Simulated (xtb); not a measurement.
# GeH3F (GeFH3): GFN2-xTB

Aim: a structure relaxation of GeH3F (GeFH3). 

Program for the calculation: xtb 6.7.1 later snapshot.

3 further runs of the same task are left out: 3 set aside as unsound or not needed.

**1. The molecule**

GeH3F has 5 atoms, charge 0, and is taken as a singlet. SMILES: `[H][Ge]([H])([H])[F]`. The shape comes from GFN2-xTB, which is rough for such elements, and wasn't checked as a minimum. The run starts from this shape.

Bond lengths: Ge1–F2 1.735 Å, Ge1–H3 1.493 Å, Ge1–H4 1.492 Å, Ge1–H5 1.493 Å. Angles: F2–Ge1–H3 103.4°, F2–Ge1–H4 103.3°, F2–Ge1–H5 103.4°, H3–Ge1–H4 114.7°, H3–Ge1–H5 114.9°, H4–Ge1–H5 114.9°.

**2. A geometry optimisation at GFN2-xTB**

input.xyz reads:

```xyz
5

Ge    -0.001260     0.000720    -0.139740
F      0.010260    -0.018210     1.594920
H      1.448570     0.011740    -0.494610
H     -0.731820     1.260740    -0.465520
H     -0.725750    -1.254990    -0.495050
```

Started as:

```
$ xtb input.xyz --opt vtight --gfn 2 --parallel 1 > xtb.out 2> xtb.err
```

Log:

```text
* xtb version 6.7.1
[...]
          :  # basis functions                  17          :
[...]
          :  # electrons                        14          :
[...]
          :  Hamiltonian                  GFN2-xTB          :
[...]
          :  net charge                          0          :
          :  unpaired electrons                  0          :
[...]
   *** convergence criteria satisfied after 10 iterations ***
[...]
   *** GEOMETRY OPTIMIZATION CONVERGED AFTER 4 ITERATIONS ***
[...]
   *** convergence criteria satisfied after 3 iterations ***
[...]
         ::                     SUMMARY                     ::
         :::::::::::::::::::::::::::::::::::::::::::::::::::::
         :: total energy              -8.222647625879 Eh    ::
         :: gradient norm              0.000051619808 Eh/a0 ::
         :: HOMO-LUMO gap              7.694343668399 eV    ::
         ::.................................................::
         :: SCC energy                -8.246315696433 Eh    ::
         :: -> isotropic ES            0.009115630190 Eh    ::
         :: -> anisotropic ES          0.000613733674 Eh    ::
         :: -> anisotropic XC          0.000212829148 Eh    ::
         :: -> dispersion             -0.001292006095 Eh    ::
         :: repulsion energy           0.023668070554 Eh    ::
         :: add. restraining           0.000000000000 Eh    ::
         :: total charge               0.000000000000 e     ::
         :::::::::::::::::::::::::::::::::::::::::::::::::::::
[...]
         7        2.0000           -0.4540754             -12.3560 (HOMO)
         8                         -0.1713135              -4.6617 (LUMO)
[...]
     #   Z          covCN         q      C6AA      α(0)
     1  32          3.534     0.217   168.918    23.415
     2   9          0.716    -0.264    11.922     4.077
     3   1          0.939     0.016     2.799     2.615
     4   1          0.939     0.016     2.799     2.615
     5   1          0.939     0.016     2.799     2.616
[...]
     #   Z sym  total        # sym  WBO       # sym  WBO       # sym  WBO
 ---------------------------------------------------------------------------
     1  32      3.638 --     2      1.143     5      0.832     3      0.832
                             4      0.832
     2   9      1.238 --     1      1.143
     3   1      1.000 --     1      0.832
     4   1      1.000 --     1      0.832
     5   1      1.000 --     1      0.832
 ---------------------------------------------------------------------------
[...]
molecular dipole:
                 x           y           z       tot (Debye)
 q only:       -0.006       0.010      -0.894
   full:       -0.006       0.011      -0.975       2.480
molecular quadrupole (traceless):
[...]
          | TOTAL ENERGY               -8.222647625879 Eh   |
          | GRADIENT NORM               0.000051619808 Eh/α |
          | HOMO-LUMO GAP               7.694343668399 eV   |
           -------------------------------------------------
[...]
```

Standard error:

```text
normal termination of xtb
```

It took 0.031 s on 1 thread of Arm Neoverse V1, shared host.

The path in brief:

```tsv
step	energy from the first frame kept (eV)
0	0.0000
1	0.0000
2	0.0000
3	0.0000
```

After the run. Bond lengths: Ge1–F2 1.735 Å, Ge1–H3 1.493 Å, Ge1–H4 1.493 Å, Ge1–H5 1.493 Å. Angles: F2–Ge1–H3 103.4°, F2–Ge1–H4 103.4°, F2–Ge1–H5 103.4°, H3–Ge1–H4 114.8°, H3–Ge1–H5 114.8°, H4–Ge1–H5 114.8°.

**3. Results**

At GFN2-xTB:

| quantity | value |
| --- | --- |
| total energy at the end | -8.22265 Eh |
| dipole moment | 2.48 D |
| HOMO energy | -12.36 eV |
| LUMO energy | -4.66 eV |
| HOMO–LUMO gap | 7.69 eV |
| dispersion energy | -3.39 kJ/mol |
| mean polarisability (D4 model) | 35.3 bohr³ |

In words: At the final geometry: Bond lengths: Ge1–F2 1.735 Å, Ge1–H3 1.493 Å, Ge1–H4 1.493 Å, Ge1–H5 1.493 Å. Angles: F2–Ge1–H3 103.4°, F2–Ge1–H4 103.4°, F2–Ge1–H5 103.4°, H3–Ge1–H4 114.8°, H3–Ge1–H5 114.8°, H4–Ge1–H5 114.8°. The optimisation took 4 steps and changed the energy by -0.000 eV. Mulliken charges run from -0.26 on F2 to +0.22 on Ge1.
